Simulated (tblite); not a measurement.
**TiClF3 (SMILES [F][Ti]([F])([F])[Cl]), step by step**

Wanted: a series of 8 runs (GFN2-xTB) of TiClF3. The setting varied is the electronic temperature, accuracy. 

Program for the calculation: tblite 0.8.0.

6 further runs of the same task are left out: 6 set aside as unsound or not needed.

### 1 The system as given

TiClF3 has 5 atoms, charge 0, and is taken as a singlet. SMILES: `[F][Ti]([F])([F])[Cl]`. Geometry: relaxed at PBE0-D4/def2-TZVP.

Bond lengths: F1–Ti2 1.736 Å, Ti2–F3 1.736 Å, Ti2–F4 1.736 Å, Ti2–Cl5 2.175 Å. Angles: F1–Ti2–F3 109.2°, F1–Ti2–F4 109.2°, F1–Ti2–Cl5 109.7°, F3–Ti2–F4 109.2°, F3–Ti2–Cl5 109.7°, F4–Ti2–Cl5 109.7°.

### 2 Energy and gradient at GFN2-xTB (electronic temperature 50 K) (run 1)

Contents of geom.xyz:

```xyz
5

F     -0.887500    -0.378900     1.468700
Ti     0.010100    -0.096600     0.009600
F      1.642900    -0.645200     0.227200
F     -0.721900    -0.981300    -1.292600
Cl     0.006200     2.028300    -0.454300
```

Contents of xtb_job.py:

```python
# GFN2-xTB energy and gradient with ASE
import json
import numpy as np
from ase.io import read
from tblite.ase import TBLite
from ase.units import kJ, mol as mol_
from ase.units import Debye

atoms = read("geom.xyz")
start = atoms.get_positions()

atoms.calc = TBLite(
    method="GFN2-xTB",
    charge=0,
    multiplicity=1,
    electronic_temperature=50,
)
print(f"Energy: {atoms.get_potential_energy() / (kJ / mol_):.6f} kJ/mol")
print(f"Dipole: {np.linalg.norm(atoms.get_dipole_moment()) / Debye:.4f} D")
print("Charges:", np.round(atoms.get_charges(), 4))
print("Forces (eV/angstrom):")
for a, F in zip(atoms, atoms.get_forces()):
    print(f"{a.symbol:<2} {F[0]:11.6f} {F[1]:11.6f} {F[2]:11.6f}")
json.dump(dict(energy=atoms.get_potential_energy(), forces=atoms.get_forces().tolist(), dipole=atoms.get_dipole_moment().tolist(), charges=atoms.get_charges().tolist(),
               symbols=atoms.get_chemical_symbols(), start=start.tolist(), final=atoms.positions.tolist()), open("results.json", "w"))
```

The run is started by

```
python xtb_job.py
```

The program printed:

```text
------------------------------------------------------------
  cycle        total energy    energy error   density error
------------------------------------------------------------
      1     -20.50652683029  -2.0543182E+01   3.5274294E-01
      2     -20.68839765467  -1.8187082E-01   1.5302931E-01
      3     -20.69387758900  -5.4799343E-03   4.4198299E-02
      4     -20.69461487920  -7.3729020E-04   5.3499616E-02
      5     -20.69904736297  -4.4324838E-03   2.1617918E-02
      6     -20.69947320133  -4.2583836E-04   4.9047068E-03
      7     -20.69948888081  -1.5679484E-05   3.9241660E-03
      8     -20.69948528005   3.6007579E-06   3.3318159E-03
      9     -20.69950611086  -2.0830808E-05   1.1745596E-03
     10     -20.69950498200   1.1288584E-06   8.3878376E-04
     11     -20.69950627716  -1.2951571E-06   1.0470406E-04
     12     -20.69950630359  -2.6434069E-08   3.7770992E-06
------------------------------------------------------------

 total:                                   0.011 sec
Energy: -54346.546322 kJ/mol
Dipole: 0.1233 D
Charges: [-0.3653  1.3147 -0.3653 -0.3653 -0.2188]
Forces (eV/angstrom):
F     0.349418    0.328969   -0.616451
Ti    0.000833   -0.332575    0.072880
F    -0.636733    0.432671   -0.132574
F     0.284682    0.563406    0.459399
Cl    0.001801   -0.992471    0.216747
```

Wall time 1.7 s (1 thread of Intel Xeon at 2.50GHz (Skylake/Cascade Lake), shared host).

### 3 Energy and gradient at GFN2-xTB (run 2)

Contents of input.xyz:

```xyz
5

F     -0.887500    -0.378900     1.468700
Ti     0.010100    -0.096600     0.009600
F      1.642900    -0.645200     0.227200
F     -0.721900    -0.981300    -1.292600
Cl     0.006200     2.028300    -0.454300
```

Contents of job.py:

```python
import json
import numpy as np
from ase.io import read
from tblite.ase import TBLite
from ase.units import Hartree
from ase.units import Debye

mol = read("input.xyz")
start = mol.get_positions()

mol.calc = TBLite(method="GFN2-xTB", electronic_temperature=300)
print(f"Potential energy: {mol.get_potential_energy() / Hartree:.6f} Eh")
print(f"Dipole: {np.linalg.norm(mol.get_dipole_moment()) / Debye:.4f} D")
print("Charges:", np.round(mol.get_charges(), 4))
print("Forces (eV/angstrom):")
for a, F in zip(mol, mol.get_forces()):
    print(f"{a.symbol:<2} {F[0]:11.6f} {F[1]:11.6f} {F[2]:11.6f}")
json.dump(dict(energy=mol.get_potential_energy(), forces=mol.get_forces().tolist(), dipole=mol.get_dipole_moment().tolist(), charges=mol.get_charges().tolist(),
               symbols=mol.get_chemical_symbols(), start=start.tolist(), final=mol.positions.tolist()), open("results.json", "w"))
```

The run is started by

```
python job.py
```

The program printed:

```text
------------------------------------------------------------
  cycle        total energy    energy error   density error
------------------------------------------------------------
      1     -20.50652683029  -2.0543182E+01   3.5274294E-01
      2     -20.68839765467  -1.8187082E-01   1.5302931E-01
      3     -20.69387758900  -5.4799343E-03   4.4198299E-02
      4     -20.69461487920  -7.3729020E-04   5.3499616E-02
      5     -20.69904736297  -4.4324838E-03   2.1617918E-02
      6     -20.69947320133  -4.2583836E-04   4.9047068E-03
      7     -20.69948888081  -1.5679484E-05   3.9241660E-03
      8     -20.69948528005   3.6007579E-06   3.3318159E-03
      9     -20.69950611086  -2.0830808E-05   1.1745596E-03
     10     -20.69950498200   1.1288584E-06   8.3878376E-04
     11     -20.69950627716  -1.2951571E-06   1.0470406E-04
     12     -20.69950630359  -2.6434069E-08   3.7770992E-06
------------------------------------------------------------

 total:                                   0.006 sec
Potential energy: -20.699506 Eh
Dipole: 0.1233 D
Charges: [-0.3653  1.3147 -0.3653 -0.3653 -0.2188]
Forces (eV/angstrom):
F     0.349418    0.328969   -0.616451
Ti    0.000833   -0.332575    0.072880
F    -0.636733    0.432671   -0.132574
F     0.284682    0.563406    0.459399
Cl    0.001801   -0.992471    0.216747
```

Run time: 1.6 s. Hardware: 1 thread of Intel Xeon at 2.50GHz (Skylake/Cascade Lake), shared host.

Runs 3 to 7 aren't shown in full; the table further down has their settings and results.

### 4 Energy and forces at GFN2-xTB (run 8)

Contents of start.xyz:

```xyz
5

F     -0.887500    -0.378900     1.468700
Ti     0.010100    -0.096600     0.009600
F      1.642900    -0.645200     0.227200
F     -0.721900    -0.981300    -1.292600
Cl     0.006200     2.028300    -0.454300
```

xtb_job.py, as its differences from that of step 2:

```diff
@@ -1,2 +1 @@
-# GFN2-xTB energy and gradient with ASE
 import json
@@ -8,11 +7,6 @@
 
-atoms = read("geom.xyz")
+atoms = read("start.xyz")
 start = atoms.get_positions()
 
-atoms.calc = TBLite(
-    method="GFN2-xTB",
-    charge=0,
-    multiplicity=1,
-    electronic_temperature=50,
-)
+atoms.calc = TBLite(method="GFN2-xTB", multiplicity=1, accuracy=0.01)
 print(f"Energy: {atoms.get_potential_energy() / (kJ / mol_):.6f} kJ/mol")
```

The run is started by

```
python xtb_job.py
```

The program printed:

```text
------------------------------------------------------------
  cycle        total energy    energy error   density error
------------------------------------------------------------
      1     -20.50652683029  -2.0543182E+01   3.5274294E-01
      2     -20.68839765467  -1.8187082E-01   1.5302931E-01
      3     -20.69387758900  -5.4799343E-03   4.4198299E-02
      4     -20.69461487920  -7.3729020E-04   5.3499616E-02
      5     -20.69904736297  -4.4324838E-03   2.1617918E-02
      6     -20.69947320133  -4.2583836E-04   4.9047068E-03
      7     -20.69948888081  -1.5679484E-05   3.9241660E-03
      8     -20.69948528005   3.6007579E-06   3.3318159E-03
      9     -20.69950611086  -2.0830808E-05   1.1745596E-03
     10     -20.69950498200   1.1288584E-06   8.3878376E-04
     11     -20.69950627716  -1.2951571E-06   1.0470406E-04
     12     -20.69950630359  -2.6434069E-08   3.7770992E-06
     13     -20.69950630362  -2.4364510E-11   2.8669207E-06
     14     -20.69950630362  -2.8528291E-12   4.5261305E-07
     15     -20.69950630362  -4.2632564E-14   1.2600491E-08
------------------------------------------------------------

 total:                                   0.011 sec
Energy: -54346.546323 kJ/mol
Dipole: 0.1234 D
Charges: [-0.3653  1.3147 -0.3653 -0.3653 -0.2188]
Forces (eV/angstrom):
F     0.349414    0.328973   -0.616446
Ti    0.000833   -0.332568    0.072878
F    -0.636726    0.432673   -0.132574
F     0.284678    0.563407    0.459391
Cl    0.001801   -0.992486    0.216750
```

It took 1.5 s on 1 thread of Intel Xeon at 2.50GHz (Skylake/Cascade Lake), shared host.

### 5 The series

| run | level | electronic temperature | accuracy | energy (Eh) | dipole moment (D) | largest force (eV/Å) | wall time |
| --- | --- | --- | --- | --- | --- | --- | --- |
| 1 | GFN2-xTB (electronic temperature 50 K) | 50 | – | -20.699506 | 0.12 | 1.016 | 1.7 s |
| 2 | GFN2-xTB | 300 | – | -20.699506 | 0.12 | 1.016 | 1.6 s |
| 3 | GFN2-xTB (electronic temperature 1000 K) | 1000 | – | -20.699506 | 0.12 | 1.016 | 1.4 s |
| 4 | GFN2-xTB (accuracy 3) | – | 3 | -20.699506 | 0.12 | 1.016 | 1.6 s |
| 5 | GFN2-xTB | – | 1 | -20.699506 | 0.12 | 1.016 | 1.3 s |
| 6 | GFN2-xTB | – | 0.3 | -20.699506 | 0.12 | 1.016 | 1.5 s |
| 7 | GFN2-xTB | – | 0.1 | -20.699506 | 0.12 | 1.016 | 1.6 s |
| 8 | GFN2-xTB | – | 0.01 | -20.699506 | 0.12 | 1.016 | 1.5 s |

Convergence of the total energy of singlet TiClF3 with the accuracy, against the last point:

| accuracy | from the last (mEh) | wall time |
| --- | --- | --- |
| 3 | +0.000 | 1.6 s |
| 1 | +0.000 | 1.3 s |
| 0.3 | +0.000 | 1.5 s |
| 0.1 | +0.000 | 1.6 s |
| 0.01 | +0.000 | 1.5 s |

Convergence of the dipole moment of singlet TiClF3 with the accuracy, against the last point:

| accuracy | from the last (D) | wall time |
| --- | --- | --- |
| 3 | -0.0001 | 1.6 s |
| 1 | -0.0001 | 1.3 s |
| 0.3 | -0.0001 | 1.5 s |
| 0.1 | +0.0000 | 1.6 s |
| 0.01 | +0.0000 | 1.5 s |

### 6 What came out

| quantity | value |
| --- | --- |
| run 8, GFN2-xTB: total energy | -20.69951 Eh |
| run 8, GFN2-xTB: dipole moment | 0.12 D |
| run 8, GFN2-xTB: largest force on an atom | 1.016 eV/Å |

In words: The total energy agrees within 0.001 eV over the runs. All runs together took 12 s, the longest 1.7 s.
